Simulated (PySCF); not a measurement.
# SiSe (SMILES [Si][Se]): BCCD(T)/STO-6G

What is the energy change on altering one bond length of SiSe at BCCD(T)/STO-6G? The job is set up through a Python script.

Program for the calculation: PySCF 2.14.0.

7 further runs of the same task are left out: 7 set aside as unsound or not needed.

**1. Starting point**

SiSe has 2 atoms, charge 0, and is taken as a singlet. As SMILES, `[Si][Se]`. The shape is that of a PBE0-D4/def2-TZVP optimisation.

Bond lengths: Si1–Se2 2.062 Å.

**2. The energy at BCCD(T)/STO-6G**

File calc.py:

```python
from pyscf import gto, scf, cc
from pyscf.cc.bccd import bccd_kernel_

mol = gto.M(
    atom='''
Si       0.000000       0.000000       0.031440
Se       0.000000       0.000000       2.093090
''',
    max_memory=1860,
    basis='sto-6g',
    verbose=3,
    charge=0,
)

calc0 = scf.RHF(mol)
calc0.conv_tol = 1e-10
calc0.kernel()
if not calc0.converged:
    calc0 = calc0.newton().run(calc0.mo_coeff, calc0.mo_occ)

mycc = cc.CCSD(calc0, frozen=14).run()
mycc = bccd_kernel_(mycc, diis=True)
e_t = mycc.ccsd_t()
etot = mycc.e_tot + e_t
print('Final energy', etot)
```

Launch:

```
$ OMP_NUM_THREADS=1 python calc.py
```

What it wrote:

```text
converged SCF energy = -2675.56123185861
E(CCSD) = -2675.641348792048  E_corr = -0.08011693344183961
BCCD loop starts.

[... 23 lines left out ...]
CCSD converged
[... 25 lines left out ...]
CCSD converged
[... 24 lines left out ...]
CCSD converged
[... 23 lines left out ...]
CCSD converged
[... 3 lines left out ...]
******** <class 'pyscf.cc.ccsd.CCSD'> ********
CC2 = 0
CCSD nocc = 10, nmo = 13
frozen orbitals 14
max_cycle = 50
direct = 0
conv_tol = 1e-07
conv_tol_normt = 1e-05
diis_space = 6
diis_start_cycle = 0
diis_start_energy_diff = 1e+09
Init E_corr(CCSD) = -0.0864614450669073
cycle = 1  E_corr(CCSD) = -0.0864553873856404  dE = 6.05768127e-06  norm(t1,t2) = 7.9152e-05
cycle = 2  E_corr(CCSD) = -0.0864591693478981  dE = -3.78196226e-06  norm(t1,t2) = 2.72545e-05
cycle = 3  E_corr(CCSD) = -0.086457428960487  dE = 1.74038741e-06  norm(t1,t2) = 1.86445e-05
cycle = 4  E_corr(CCSD) = -0.0864578940075444  dE = -4.65047057e-07  norm(t1,t2) = 1.22029e-05
cycle = 5  E_corr(CCSD) = -0.0864580166906234  dE = -1.22683079e-07  norm(t1,t2) = 1.59532e-06
cycle = 6  E_corr(CCSD) = -0.0864580300128308  dE = -1.33222074e-08  norm(t1,t2) = 3.23997e-07
CCSD converged
E(CCSD) = -2675.639137030736  E_corr = -0.08645803001283081
BCC iter:    4  E:   -2675.639137030736  dE:   -8.699e-07  |t1|:    8.194e-07
CCSD(T) correction = -0.0111232355153558
Final energy -2675.650260266251
```

Run time: 1.9 s. Hardware: 1 thread of Arm Neoverse V1, shared host; peak memory 0.1 GiB.

**3. The distorted shape**

File mol.xyz:

```xyz
2

Si     0.000000     0.000000    -0.380910
Se     0.000000     0.000000     2.093090
```

File input.py:

```python
from pyscf import gto, scf, cc
from pyscf.cc.bccd import bccd_kernel_

mol = gto.Mole()
mol.atom = 'mol.xyz'
mol.basis = 'sto-6g'
mol.verbose = 4
mol.spin = 0
mol.max_memory = 1860
mol.build()

calc0 = scf.RHF(mol)
calc0.conv_tol = 1e-10
calc0.kernel()
if not calc0.converged:
    calc0 = calc0.newton().run(calc0.mo_coeff, calc0.mo_occ)

mycc = cc.CCSD(calc0, frozen=14).run()
mycc = bccd_kernel_(mycc, diis=True)
e_t = mycc.ccsd_t()
etot = mycc.e_tot + e_t
print(f'total energy: {etot:.8f} hartree')
```

Launch:

```
$ OMP_NUM_THREADS=1 python input.py
```

What it wrote:

```text
PySCF version 2.14.0

[INPUT] num. atoms = 2
[INPUT] num. electrons = 48
[INPUT] charge = 0
[INPUT] spin (= nelec alpha-beta = 2S) = 0
[INPUT] symmetry False subgroup None
[INPUT] Mole.unit = angstrom
[INPUT] Symbol           X                Y                Z      unit          X                Y                Z       unit  Magmom
[INPUT]  1 Si     0.000000000000   0.000000000000  -0.380910000000 AA    0.000000000000   0.000000000000  -0.719815578108 Bohr   0.0
[INPUT]  2 Se     0.000000000000   0.000000000000   2.093090000000 AA    0.000000000000   0.000000000000   3.955366854066 Bohr   0.0

nuclear repulsion = 101.81420872996
number of shells = 13
number of NR pGTOs = 162
number of NR cGTOs = 27
basis = sto-6g
ecp = {}

[... 41 lines left out ...]
converged SCF energy = -2675.46788914604
[... 12 lines left out ...]
Init t2, MP2 energy = -2675.56123116483  E_corr(MP2) -0.0933420187923548
[... 13 lines left out ...]
CCSD converged
[... 28 lines left out ...]
CCSD converged
[... 28 lines left out ...]
CCSD converged
[... 25 lines left out ...]
CCSD converged
[... 22 lines left out ...]
CCSD converged
[... 3 lines left out ...]
******** <class 'pyscf.cc.ccsd.CCSD'> ********
CC2 = 0
CCSD nocc = 10, nmo = 13
frozen orbitals 14
max_cycle = 50
direct = 0
conv_tol = 1e-07
conv_tol_normt = 1e-05
diis_space = 6
diis_start_cycle = 0
diis_start_energy_diff = 1e+09
Init E_corr(CCSD) = -0.117420777000311
cycle = 1  E_corr(CCSD) = -0.117431077207736  dE = -1.03002074e-05  norm(t1,t2) = 5.64429e-05
cycle = 2  E_corr(CCSD) = -0.117421700653421  dE = 9.37655431e-06  norm(t1,t2) = 2.66024e-05
cycle = 3  E_corr(CCSD) = -0.117425807297664  dE = -4.10664424e-06  norm(t1,t2) = 2.6498e-05
cycle = 4  E_corr(CCSD) = -0.11742616731434  dE = -3.60016675e-07  norm(t1,t2) = 8.29675e-06
cycle = 5  E_corr(CCSD) = -0.117426457925183  dE = -2.90610843e-07  norm(t1,t2) = 5.10299e-06
cycle = 6  E_corr(CCSD) = -0.117426215479693  dE = 2.42445489e-07  norm(t1,t2) = 2.70998e-06
cycle = 7  E_corr(CCSD) = -0.117426238448827  dE = -2.29691331e-08  norm(t1,t2) = 1.0883e-06
CCSD converged
E(CCSD) = -2675.560732496582  E_corr = -0.1174262384488266
BCC iter:    4  E:   -2675.560732496582  dE:    1.080e-06  |t1|:    5.610e-06
CCSD(T) correction = -0.0293790074932667
total energy: -2675.59011150 hartree
```

Run time: 2 s. Hardware: 1 thread of Arm Neoverse V1, shared host; peak memory 0.1 GiB.

**4. Outcome**

At BCCD(T)/STO-6G, 14 core orbitals frozen:

| quantity | value |
| --- | --- |
| first shape: total energy | -2675.65026 Eh |
| first shape: correlation energy (14 core orbitals frozen) | -89.0 mEh |
| first shape: (T) correction | -11.12 mEh |
| distorted shape: total energy | -2675.59011 Eh |
| distorted shape: correlation energy (14 core orbitals frozen) | -122.2 mEh |
| distorted shape: (T) correction | -29.38 mEh |
| energy change with the Si1–Se2 bond stretched from 2.062 to 2.474 Å | 1.637 eV |

In words: With the Si1–Se2 bond stretched from 2.062 to 2.474 Å the energy rises by 1.64 eV (158 kJ/mol). The first shape isn't relaxed at this level, so the change isn't measured from a minimum. The minimal basis adds a large error of its own. The triples (first shape) make up 12.5 % of the correlation energy. The triples (distorted shape) make up 24.0 % of the correlation energy.
